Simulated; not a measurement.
# CsLiCr2Te2S3 (P1): relaxation of cell and atoms with LDA

Aim: the relaxation of cell and atoms of CsLiCr2Te2S3 with LDA.

All numbers are computed with an electronic-structure code; they aren't measurements. Logs are shortened: lines on timing, memory, paths and dates and some standing lists are left out, and cuts for length are marked.

## (1) The structure

The typed cell holds 9 atoms: a = 6.108 Å, b = 6.358 Å, c = 7.995 Å, α = 101.14°, β = 99.87°, γ = 111.27°.

The cell was built by a generator and needn't be a form met in nature.

## (2) Relaxation of cell and atoms, LDA, collinear spin, ferromagnetic start

File input.yaml:

```yaml
crystal:
  lattice:
    - [6.10792, -0.01886, 0.00581]
    - [-2.28822, 5.93151, 0.00333]
    - [-1.38462, -2.19395, 7.5626]
  atoms:
    - { symbol: Cs, position: [0.06348, 0.10178, 0.99394] }
    - { symbol: Li, position: [0.57026, 0.58143, 0.57403] }
    - { symbol: Cr, position: [0.07801, 0.50138, 0.5799], spin: 3.0 }
    - { symbol: Cr, position: [0.43162, 0.02972, 0.53722], spin: 3.0 }
    - { symbol: Te, position: [0.54458, 0.76732, 0.28198] }
    - { symbol: Te, position: [0.01143, 0.65932, 0.29902] }
    - { symbol: S, position: [0.778, 0.37133, 0.70773] }
    - { symbol: S, position: [0.39402, 0.82508, 0.74875] }
    - { symbol: S, position: [0.19605, 0.23009, 0.48646] }
hamiltonian:
  xc: lda
  pseudopotentials: { kind: paw }
magnetization:
  spin_polarized: true
kpoints:
  mp_grid: { grid: [4, 4, 3] }
scf:
  occupations: { method: fermi_dirac, width: 0.05 }
output:
  forces: true
  stress: true
  eigenvalues: true
  write_density: true
  write_potential: true
  elf: true
  volumetric_format: npy
relax:
  f_tol: 0.01
  max_steps: 40
  cell: { stress_tol: 0.05 }
```

Potentials or basis: built-in PAW.

Launch:

```console
dft run input.yaml --threads 8 --pin off --max-ram 20480MiB --backend cpu --events-out ev --progress --plain --runs-dir out
```

Output:

```text
Warning: RAYON_NUM_THREADS=8 ignored (pool sized by the plan → 8); use --threads N
Engine: dft, aarch64-unknown-linux-gnu
Pseudopotentials: kind: paw
Pseudopotential: Cs, paw, valence charge 9, recommended cutoff 420 eV (normal), Cs.paw
Pseudopotential: Li, paw, valence charge 3, recommended cutoff 420 eV (normal), Li.paw
Pseudopotential: Cr, paw, valence charge 14, recommended cutoff 420 eV (normal), Cr.paw
Pseudopotential: Te, paw, valence charge 16, recommended cutoff 420 eV (normal), Te.paw
Pseudopotential: S, paw, valence charge 6, recommended cutoff 420 eV (normal), S.paw
Functional definition: SPW92
  exchange = slater_x
  correlation = pw_c
Crystal: 9 atoms, lattice volume = 273.782 Å³
Basis set: ecut = 420 eV, 5373 PW (Γ)
Bands: 58, of which v1, the nominal top of the filled ones, is band 45 counted from 1 (44 counted from 0)
Symmetry: 1 space group operations
Space group: P1 (ITA 1), of the structure as read, at distance tolerance 6.5e-5 Å
Magnetic group: BNS 1.1 (UNI 1), of the structure as read, at distance tolerance 6.5e-5 Å
k-points: 26 of 48 (time reversal used)
Non-local potential: Cs, projectors of the file, l = 0: 3, l = 1: 2, l = 2: 2, l = 3: 2
Non-local potential: Li, projectors of the file, l = 0: 3, l = 1: 2, l = 2: 1
Non-local potential: Cr, projectors of the file, l = 0: 3, l = 1: 2, l = 2: 3, l = 3: 1
Non-local potential: Te, projectors of the file, l = 0: 2, l = 1: 2, l = 2: 2, l = 3: 2
Non-local potential: S, projectors of the file, l = 0: 2, l = 1: 2, l = 2: 2
PAW form: soft (Blöchl's): semilocal exchange-correlation on the pseudo side does not see the compensation charge
PAW frozen core: Cs, regenerated for the run's functional, and the local potential with it (the file was generated under x = pbe(κ = 0.804, μ = 0.2195149727645171), c = pbe(β = 0.06672455060314922))
PAW frozen core: Cr, regenerated for the run's functional, and the local potential with it (the file was generated under x = pbe(κ = 0.804, μ = 0.2195149727645171), c = pbe(β = 0.06672455060314922))
PAW frozen core: Te, regenerated for the run's functional, and the local potential with it (the file was generated under x = pbe(κ = 0.804, μ = 0.2195149727645171), c = pbe(β = 0.06672455060314922))
PAW frozen core: S, regenerated for the run's functional, and the local potential with it (the file was generated under x = pbe(κ = 0.804, μ = 0.2195149727645171), c = pbe(β = 0.06672455060314922))
PAW one-centre angular grid: Cs, 194 points (default); XC on 64 Gauss nodes
PAW one-centre angular grid: Li, 110 points (default); XC on 64 Gauss nodes
PAW one-centre angular grid: Cr, 590 points (default); XC on 64 Gauss nodes
PAW one-centre angular grid: Te, 590 points (default); XC on 64 Gauss nodes
PAW one-centre angular grid: S, 110 points (default); XC on 64 Gauss nodes
Initial density: superposition of atomic densities (chi_scale 0.1, normalization cell, long waves kept (reshape's long-wave potential 0.07 eV rms))
Starting moments: Σ|m| = 6 μB on 2 of 9 sites
Initial wavefunctions: pseudopotential atomic-orbital guess
Functional: x = slater, c = lda
SCF iter   1: F=—  HF=-28623.024925 eV  |F-HF|=—  |Δ(HF+E_count)|=         —  Δρ=4.25e-2 (↑4.25e-2 ↓2.77e-2)  dr2=1.95e1  dr2_m=3.04e-1  M=5.086 μB ∫|m|=5.648 μB  β_m=0.30  ethr=3.10e-3  ⟨swp⟩=8.1  Hψ=12770  notcnv=0
Mixer restart at iter 1: flushing history
preconditioner: auto → Kerker (q_TF=auto, 2.267 Å⁻¹)  [metal: Δε(μ)=0.012 eV  Ē_g=8.091 eV  σ=0.050 eV  W_gap=0.06  n_scr=54 (ndim 8)  ℏωp=15.9 eV  f_vac=0.070  D(μ)=5.98/eV (n_scr^D=30)]
[... 352 lines left out ...]
SCF iter  19: F=-28620.871062 eV  HF=-28620.871062 eV  |F-HF|=2.91e-11  |Δ(HF+E_count)|=  7.28e-12  Δρ=6.93e-8 (↑6.93e-8 ↓4.24e-8)  dr2=3.59e-11  dr2_m=2.10e-12  M=1.537 μB ∫|m|=1.883 μB  ethr=1.00e-12  ⟨swp⟩=7.8  Hψ=14278  notcnv=0
SCF 17 converged in 19 iterations: F = -28620.871062 eV  dr2 = 3.59e-11
relax step  17: F+E_penalty+E_count = -28620.87106198 eV  Δ(F+E_penalty+E_count) = +4.876e-3 eV  max|allowed force component| = 2.574e-3 eV/Å  Δτ_max = 0.0000 Å  P = -0.026 GPa  Ω = 223.194 Å³  stress off target by 3.41e-2 GPa  SCF on the basis re-selected at this cell (its energy is not comparable with the rows above)  (19 SCF iters)
basis re-selected at this cell: Δ(F+E_penalty+E_count) = +4.876e-3 eV, ΔP = -0.018 GPa vs the last step (what re-selecting the basis moved, of the pressure what is left beyond the Pulay correction that the steps carried, after the strain that the cell walked since its last selection, with what the two solves' SCF thresholds leave and, on support functions, any second-order correction that the steps lacked; it is no measure of the basis error at this ecutwfc). The dense FFT grid was sized anew with the basis: this SCF ran on 40×40×50 points, the steps before it on 45×45×54, so part of this shift can come from that change (see relax.cell in the input reference). This SCF's stress stands 3.41e-2 GPa from its target on what of the cell is left free (relax.cell.stress_tol is 5.00e-2 GPa) and its largest allowed force component is 2.57e-3 eV/Å (relax.f_tol is 1.00e-2 eV/Å): within both
SCF converged after 19 iterations
Magnetization: 1.5367 μB (45.7684 up, 44.2316 down)
Absolute magnetization: 1.9060 μB (∫|ρ↑−ρ↓|, with the PAW one-centre terms)
Spin contamination: 0.1344 ħ² per cell (⟨S²⟩ above its minimum at these occupations)
Per-site moments (μB) at R_I (Å): [(0.0021214952644344714, 1.4235923427382537), (0.0011143813758025204, 0.9555311076764194), (0.1203856825253382, 0.8504526205849716), (1.1757918287514957, 0.8844479740425895), (-0.02192506311558156, 1.0751264582320061), (-0.00953343680084359, 1.0155885887886056), (0.0006555658560827897, 0.8729279495557578), (-0.005043507935797953, 0.8765939349514457), (-0.015764918617744737, 0.8504526205849716)]
Free energy (F): -28620.871062 eV
Harris-Foulkes:  -28620.871062 eV  (|F-HF|=2.91e-11)
Internal energy: -28620.829495 eV  (E = F + TS)
E sigma→0 (E₀):  -28620.850278 eV
Entropy (-TS):   -0.041567 eV (-4.619 meV/atom)
Fermi energy:    7.291155 eV
--- Per-component energies (eV) ---
  E_band       = -1281.836501
  E_kinetic    = 1545.495929
  E_local      = -9582.448185  (includes V_loc(G=0)·N_el)
  E_nonlocal   = -350.189535
  E_hartree    = 4689.648734
  E_xc         = -999.414866
  E_vxc        = -971.935888  (∫ρ·V_xc dr)
  E_paw        = -17933.430091  (= ΣΔE_a)
  E_vpaw       = -1302.057027  (= ΣTr[D̂ρ^β])
  E_aug_tail   = 0.000322  (compensation charges beyond the density's cutoff)
  E_ewald      = -5993.309524
  E_core_change = 2.817721  (= ΣΔE_core)
  E_smearing   = -0.041567  (= −TS)
  E_closure    = 0.000000  (closes the sum)
  Σ components = -28620.871062   (vs F -28620.871062, Δ=0.00e0)
--- Forces (eV/Å), atoms counted from 1 ---
  atom   1  Cs     0.00069005    -0.00074020    -0.00067708
  atom   2  Li    -0.00175014    -0.00000716    -0.00008157
  atom   3  Cr     0.00107120    -0.00246357     0.00079330
  atom   4  Cr    -0.00133686     0.00257450     0.00118048
  atom   5  Te     0.00087219    -0.00095616    -0.00148684
  atom   6  Te     0.00080151     0.00217866     0.00048496
  atom   7  S      0.00153052    -0.00099220    -0.00114248
  atom   8  S     -0.00067036     0.00193572     0.00035383
  atom   9  S     -0.00120372    -0.00152846     0.00057437
  max |Σ_I F_I| component: 4.39e-6 eV/Å
--- Stress (GPa, compression-positive) ---
       -0.021367       0.001858      -0.000171
        0.001858      -0.030651      -0.005455
       -0.000171      -0.005455      -0.024999
  P = ⅓ Tr σ = -0.0257 GPa (-0.257 kbar)
--- Band table (eV; the first three rows and the last of 52) ---
  k-point 0 ↑: bands = ["-64.3091", "-63.9124", "-37.6125", "-36.1809", "-36.0497", "-35.9012", "-35.7858", "-35.7374", "-35.4970", "-29.6848", "-29.6633", "-29.6344", "-29.5678", "-29.5542", "-29.1117", "-29.0880", "-29.0539", "-28.9426", "-28.9384", "-14.3583", "-6.5417", "-5.6006", "-5.2679", "-4.6460", "-2.6736", "-1.2514", "-1.2310", "-1.1838", "1.7120", "2.0656", "2.2718", "2.5515", "2.9493", "3.3495", "3.5392", "3.8171", "4.1394", "4.4425", "4.5539", "4.9842", "5.4995", "5.7365", "6.2017", "6.4446", "6.9788", "7.0442", "7.5833", "7.9342", "8.2950", "8.8154", "9.1627", "9.5670", "9.6826", "10.5398", "11.1469", "11.6221", "12.2519", "12.5239"]
  k-point 1 ↑: bands = ["-64.3091", "-63.9124", "-37.6125", "-36.1809", "-36.0497", "-35.9012", "-35.7858", "-35.7374", "-35.4970", "-29.6848", "-29.6633", "-29.6344", "-29.5678", "-29.5542", "-29.1117", "-29.0880", "-29.0539", "-28.9426", "-28.9384", "-14.3580", "-6.5386", "-5.6170", "-5.2670", "-4.6518", "-2.6770", "-1.2479", "-1.2095", "-1.1547", "1.7101", "2.0392", "2.5010", "2.6118", "3.0075", "3.2788", "3.4891", "3.7347", "4.0618", "4.3215", "4.5111", "4.9925", "5.3999", "5.6951", "6.2364", "6.4776", "6.8153", "7.0732", "7.6091", "8.0242", "8.2526", "8.6099", "8.8697", "9.6892", "9.7521", "10.8951", "11.4482", "11.6987", "12.2513", "12.7401"]
  k-point 2 ↑: bands = ["-64.3091", "-63.9124", "-37.6126", "-36.1808", "-36.0494", "-35.9011", "-35.7857", "-35.7379", "-35.4970", "-29.6848", "-29.6633", "-29.6344", "-29.5678", "-29.5542", "-29.1117", "-29.0880", "-29.0539", "-28.9426", "-28.9384", "-14.3569", "-6.4139", "-5.6664", "-5.3284", "-4.6933", "-2.7180", "-1.2699", "-1.2612", "-1.1837", "1.6474", "2.1005", "2.5453", "2.6724", "3.0057", "3.3346", "3.4139", "3.5990", "4.1080", "4.3608", "4.6892", "5.1985", "5.4818", "5.7058", "6.2083", "6.5064", "6.9076", "7.1430", "7.6428", "8.0429", "8.3520", "8.7167", "9.0244", "9.3004", "9.9372", "10.8778", "11.4614", "11.9869", "12.2273", "12.4737"]
  k-point 25 ↓: bands = ["-63.7741", "-62.9806", "-37.6115", "-35.6392", "-35.5760", "-35.4125", "-34.9022", "-34.7110", "-34.6372", "-29.6844", "-29.6663", "-29.6350", "-29.5734", "-29.5603", "-29.1197", "-29.0962", "-29.0578", "-28.9470", "-28.9424", "-14.3526", "-6.0194", "-5.9822", "-5.3448", "-4.3299", "-3.6234", "-1.2750", "-1.2010", "-1.1380", "2.1914", "2.3294", "2.6294", "2.8976", "3.2586", "3.6079", "3.7407", "3.8549", "4.1203", "4.3242", "4.6422", "5.1588", "5.7505", "6.3274", "6.5820", "7.0050", "7.3314", "7.6894", "8.1333", "8.2271", "8.6012", "8.7299", "9.0308", "9.3956", "10.1696", "11.5503", "11.9606", "12.2283", "12.3882", "12.5757"]
--- Relaxed structure (16 steps of the walk, 15 accepted, 1 SCFs on fresh bases) ---
  F+E_penalty+E_count = -28620.87106198 eV   max|allowed force component| = 2.574e-3 eV/Å   (the final SCF, on the basis selected at the relaxed cell)
  cell:  # Å, volume = 223.1936 Å³
    - [5.965511978442121, -0.03689341176331965, -0.15096925248772997]
    - [-2.254222127576246, 5.3808331010724135, 0.06036867846255212]
    - [-1.5388049461675801, -1.9846477001477307, 7.008965138553981]
  atoms:
    - { symbol: Cs, position: [0.09739021030757355, 0.10074877335480847, 0.9883795195108559] }
    - { symbol: Li, position: [0.5695849188175715, 0.5857633833597273, 0.5565087299663651] }
    - { symbol: Cr, position: [0.0944292131400721, 0.5230121052510748, 0.5877765826055463] }
    - { symbol: Cr, position: [0.40065213037288605, 0.003134728570272305, 0.5379983147929881] }
    - { symbol: Te, position: [0.5336557229399264, 0.8041468317667715, 0.2663058918702888] }
    - { symbol: Te, position: [-0.02329595890893832, 0.6310764488878596, 0.2843291601305717] }
    - { symbol: S, position: [0.7797319359746354, 0.3627770045933135, 0.6899555402541546] }
    - { symbol: S, position: [0.4364278589240201, 0.8396672909245372, 0.780963608055459] }
    - { symbol: S, position: [0.1788739684322526, 0.21712343329163397, 0.5168126528137705] }
```

Run time: 6 min. Hardware: 8 threads of Arm Neoverse V1, shared host; peak memory 1.5 GiB.

Results:

```yaml
Free_energy: -28620.8711 eV
Relaxed_volume: 24.80 Å³/atom
Relaxed_cell: a = 5.968 Å, b = 5.834 Å, c = 7.445 Å, α = 98.99°, β = 103.23°, γ = 113.09°
Space_group_after_relaxing_to_0.05_Å: P1 (No. 1)
Energy_gained_by_relaxing: 74.0 meV/atom
Ionic_steps: 16
Pressure_after_relaxing: 0.0 GPa
Largest_force_after_relaxing: 0.003 eV/Å
Band_gap_on_the_k_mesh: none (metal or under the smearing width)
Net_moment: 1.54 μB per cell
Absolute_moment: 1.91 μB per cell
Site_moments: Cs +0.00; Li +0.00; Cr +0.12, +1.18; Te -0.02, -0.01; S +0.00, -0.01, -0.02 μB
```

Forces in eV/Å, atoms in the order of the input:
```
Cs   0.001 -0.001 -0.001
Li  -0.002  0.000  0.000
Cr   0.001 -0.002  0.001
Cr  -0.001  0.003  0.001
Te   0.001 -0.001 -0.001
Te   0.001  0.002  0.000
S    0.002 -0.001 -0.001
S   -0.001  0.002  0.000
S   -0.001 -0.002  0.001
```

Step by step:
```tsv
step	energy change (eV)	largest force (eV/Å)	volume (Å³)
1	0.0000	0.5884	273.78
2	-0.2642	0.4565	253.14
3	-0.3754	0.1637	239.96
4	-0.5327	0.7607	221.89
5	-0.6202	0.4105	220.55
6	-0.6518	0.1270	219.63
7	-0.6600	0.0624	221.25
8	-0.6657	0.0712	223.63
9	-0.6671	0.0365	223.97
10	-0.6684	0.0260	224.10
11	-0.6694	0.0224	223.69
12	-0.6702	0.0239	223.22
13	-0.6704	0.0260	222.93
14	-0.6706	0.0115	223.15
15	-0.6706	0.0030	223.19
16	-0.6657	0.0031	223.19
```

Final structure:
```yaml
crystal:
  lattice:
    - [5.96551, -0.03689, -0.15097]
    - [-2.25422, 5.38083, 0.06037]
    - [-1.53880, -1.98465, 7.00897]
  atoms:
    - { symbol: Cs, position: [0.09739, 0.10075, 0.98838] }
    - { symbol: Li, position: [0.56958, 0.58576, 0.55651] }
    - { symbol: Cr, position: [0.09443, 0.52301, 0.58778] }
    - { symbol: Cr, position: [0.40065, 0.00313, 0.53800] }
    - { symbol: Te, position: [0.53366, 0.80415, 0.26631] }
    - { symbol: Te, position: [0.97670, 0.63108, 0.28433] }
    - { symbol: S, position: [0.77973, 0.36278, 0.68996] }
    - { symbol: S, position: [0.43643, 0.83967, 0.78096] }
    - { symbol: S, position: [0.17887, 0.21712, 0.51681] }
```

Caveat: the volume moved by over 15 %; the plane-wave basis is chosen anew once the cell has moved, so the energies of steps on either side of that aren't comparable; only a ferromagnetic start was run, and an antiferromagnetic order may lie lower in energy; the PAW data sets come from PBE, with cores solved anew for the run's functional, which leaves a small shift of forces and pressure; the starting moments weren't kept.
